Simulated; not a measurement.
Predict the output of the script below (unnamed code through its Python package).

`bde.py`:
```python
# -*- coding: utf-8 -*-
"""X-H bond energies of C3H6OS without relaxation."""

import dft as az

BASIS = "def2-TZVP"
FUNCTIONAL = "HF"


def total_energy(molecule, charge=0, unpaired=0):
    calc = (
        molecule.calculation()
        .basis(gaussian=BASIS)
        .functional(FUNCTIONAL)
    )
    if charge:
        calc = calc.charge(charge)
    if unpaired:
        calc = calc.spin("collinear", total=unpaired)
    report = calc.run(threads=1).report
    if report["published_state_doubts"]:
        print("  doubts:", report["published_state_doubts"])
    return report["free_energy_ev"]

def without(molecule, index):
    rest = az.Crystal.molecule()
    for i, site in enumerate(molecule.cartesian_sites):
        if i != index:
            rest = rest.atom(site.symbol, site.position_ang)
    return rest

geometry_ang = [
    ("C", (-1.1584, 0.5135, 0.5933)),
    ("C", (0.077, 0.0457, 0.0066)),
    ("O", (1.1628, 0.8479, 0.1916)),
    ("C", (0.2415, -1.1005, -0.6659)),
    ("S", (1.6485, -1.7189, -1.3477)),
    ("H", (-2.0432, -0.1055, 0.3861)),
    ("H", (-1.0885, 0.6803, 1.6697)),
    ("H", (-1.4171, 1.5481, 0.1383)),
    ("H", (0.9322, 1.6527, 0.7501)),
    ("H", (-0.7121, -1.7253, -0.7866)),
    ("H", (2.4227, -0.6951, -0.9149)),
]
c3h6os = az.Crystal.molecule()
for symbol, xyz in geometry_ang:
    c3h6os = c3h6os.atom(symbol, xyz)

whole = total_energy(c3h6os, 0)
hydrogen = total_energy(az.Crystal.molecule().atom("H", (0, 0, 0)), 0, 1)
print(f"E(molecule) = {whole:.5f} eV, E(H) = {hydrogen:.5f} eV")
for index in [7, 8, 9]:
    radical = total_energy(without(c3h6os, index), 0, 1)
    print(f"H{index}: homolysis {(radical + hydrogen - whole):.3f} eV")
    anion = total_energy(without(c3h6os, index), -1)
    print(f"H{index}: loss of a proton {(anion - whole):.3f} eV")
```

`python bde.py` gives:
```text
E(molecule) = -16042.10616 eV, E(H) = -13.60052 eV
H7: homolysis 3.244 eV
H7: loss of a proton 17.509 eV
H8: homolysis 2.684 eV
H8: loss of a proton 16.053 eV
H9: homolysis 3.898 eV
H9: loss of a proton 17.825 eV
```

Reading the output:
- Total energies depend on the basis set; only differences at equal settings carry meaning.
- The geometry is a force-field or estimated start, not a minimum of this method, and the basis set is short of its limit. All parts are taken at fixed geometry, without zero-point energy.
- The expectation value of S² is noticeably off S(S+1) in at least one run, so that state is spin-contaminated.
- Hartree-Fock leaves correlation out, so bond, atomisation and ionisation energies come out well too low.
- Anions want diffuse functions, which this basis lacks.
- It ran for 66 s on 1 thread of Arm Neoverse V1, on a shared host, peak memory 0.76 GiB.
